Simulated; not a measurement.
# PtSeS3: from a guess to a relaxed structure

Where does this trial cell of PtSeS3 go when cell and atoms are let free?

Program: an electronic-structure code. Level of theory: DFT PBE, scalar-relativistic, plane waves, PAW. These are calculated values, not measurements.

## Step 1: Starting point

It takes space group Pmmm (No. 47, orthorhombic). Conventional cell: a = 4.523 Å, b = 4.669 Å, c = 4.915 Å, α = 90.00°, β = 90.00°, γ = 90.00°. Around Pt (site symmetry mmm) lie 6 S at 2.26 to 2.46 Å. Around Se (site symmetry mmm) lie 12 S at 3.25 to 3.39 Å. S (site symmetry mmm) is surrounded by 2 Pt at 2.26 Å. Around S (site symmetry mmm) lie 2 Pt at 2.46 Å. Around S (site symmetry mmm) lie 2 Pt at 2.33 Å.

Coordinates:

```xyz
5
Lattice="4.5227 0.0000 0.0000 0.0000 4.6686 0.0000 0.0000 0.0000 4.9149" Properties=species:S:1:pos:R:3 pbc="T T T"
Pt    2.2613    2.3343    2.4574
Se    0.0000    0.0000    0.0000
S     0.0000    2.3343    2.4574
S     2.2613    2.3343    0.0000
S     2.2613    0.0000    2.4574
```

Recipe of the guess: species swapped into a database cell of TiPbO3 (Pmmm, No. 47), with Pt on the Ti sites, Se on the Pb sites and S on the O sites. Its size is a rough estimate.

## Step 2: The guess as it stands, on a coarse mesh

The input, input.yaml:

```yaml
crystal:
  lattice:
    - [4.52268992, 0.0, 0.0]
    - [0.0, 4.66858314, 0.0]
    - [0.0, 0.0, 4.91485086]
  atoms:
    - { symbol: Pt, position: [0.5, 0.5, 0.5] }
    - { symbol: Se, position: [0.0, 0.0, 0.0] }
    - { symbol: S, position: [0.0, 0.5, 0.5] }
    - { symbol: S, position: [0.5, 0.5, 0.0] }
    - { symbol: S, position: [0.5, 0.0, 0.5] }
basis:
  ecutwfc: 420
kpoints:
  mp_grid: { grid: [4, 4, 4] }
hamiltonian:
  xc: pbe
scf:
  occupations: { method: gaussian, width: 0.1 }
  lower_state_search: "off"
output:
  forces: true
  stress: true
  eigenvalues: true
```

Run with:

```sh
$ dft run input.yaml --threads 1 --pin off --max-ram 2560MiB --backend cpu --events-out ev --progress --plain --runs-dir out
```

Standard output (excerpt; [...] marks lines left out):

```text
Warning: RAYON_NUM_THREADS=1 ignored (pool sized by the plan → 1); use --threads N
[...]
Pseudopotentials: kind: paw
Pseudopotential: Pt, paw, valence charge 18, recommended cutoff 420 eV (normal), Pt.paw
Pseudopotential: Se, paw, valence charge 16, recommended cutoff 420 eV (normal), Se.paw
Pseudopotential: S, paw, valence charge 6, recommended cutoff 420 eV (normal), S.paw
Functional definition: PBE
[...]
Crystal: 5 atoms, lattice volume = 103.775 Å³
Basis set: ecut = 420 eV, 2013 PW (Γ), exchange–correlation on 64×64×72 points (8 copies of the dense FFT grid, shifted against one another)
Bands: 32, of which v1, the nominal top of the filled ones, is band 26 counted from 1 (25 counted from 0)
Symmetry: 8 space group operations
[...]
SCF converged after 8 iterations
Free energy (F): -20694.961461 eV
[...]
E sigma→0 (E₀):  -20694.952010 eV
Entropy (-TS):   -0.018902 eV (-3.780 meV/atom)
Fermi energy:    8.228873 eV
[...]
--- Forces (eV/Å), atoms counted from 1 ---
  atom   1  Pt     0.00000000     0.00000000    -0.00000000
  atom   2  Se    -0.00000000     0.00000000     0.00000000
  atom   3  S      0.00000000     0.00000000     0.00000000
  atom   4  S     -0.00000000     0.00000000    -0.00000000
  atom   5  S      0.00000000     0.00000000    -0.00000000
[...]
--- Stress (GPa, compression-positive) ---
        2.162860      -0.000000      -0.000000
       -0.000000       1.031487      -0.000000
       -0.000000      -0.000000      -3.616327
  P = ⅓ Tr σ = -0.1407 GPa (-1.407 kbar)
--- Band table (eV; the first three rows and the last of 27) ---
[...]
```

It took 5 s on 1 thread of Arm Neoverse V1, shared host; peak memory 0.39 GiB.

The probe gives pressure -0.1 GPa, largest force 0.00 eV/Å, gap on this mesh none (metal). The coarse relaxation is skipped.

## Step 3: Spin check on a coarse mesh

input.yaml: that of step 2 with these lines changed.

```diff
@@ -6,3 +6,3 @@
   atoms:
-    - { symbol: Pt, position: [0.5, 0.5, 0.5] }
+    - { symbol: Pt, position: [0.5, 0.5, 0.5], spin: 1.0 }
     - { symbol: Se, position: [0.0, 0.0, 0.0] }
@@ -24 +24,4 @@
   eigenvalues: true
+  populations: true
+magnetization:
+  spin_polarized: true
```

Run with:

```sh
$ dft run input.yaml --threads 1 --pin off --max-ram 2560MiB --backend cpu --events-out ev --progress --plain --runs-dir out
```

Standard output (excerpt; [...] marks lines left out):

```text
[...]
SCF converged after 18 iterations
Magnetization: 0.0000 μB (26.0000 up, 26.0000 down)
Absolute magnetization: 0.0000 μB (∫|ρ↑−ρ↓|, with the PAW one-centre terms)
Spin contamination: 0.0000 ħ² per cell (⟨S²⟩ above its minimum at these occupations)
[...]
       -0.000000       1.031831      -0.000000
       -0.000000      -0.000000      -3.616634
  P = ⅓ Tr σ = -0.1406 GPa (-1.406 kbar)
--- Band table (eV; the first three rows and the last of 54) ---
[...]
--- Löwdin populations: 5 sites ---
  site symbol       q [e]    m [muB]
     0     Pt     17.2973     0.0000
     1     Se     15.9046     0.0000
     2      S      6.1471     0.0000
     3      S      6.1786     0.0000
     4      S      6.1952    -0.0000
  spilling = 0.005331 (of n_electrons = 52.000000)
```

It took 20 s on 1 thread of Arm Neoverse V1, shared host; peak memory 0.44 GiB.

By site:

| atom | Löwdin electrons |
| --- | --- |
| Pt1 | 17.30 |
| Se2 | 15.90 |
| S3 | 6.15 |
| S4 | 6.18 |
| S5 | 6.20 |

The Löwdin counts miss 0.28 of the 52 electrons, which the atomic orbitals do not span, so they are no charges.

The same cell is solved with trial moments on Pt. The largest site moment that stays is 0.00 μB and the cell's total 0.00 μB. The workflow keeps spin only above 0.25 μB on a site, so the next run goes without spin.

[end of part 1 of 2]
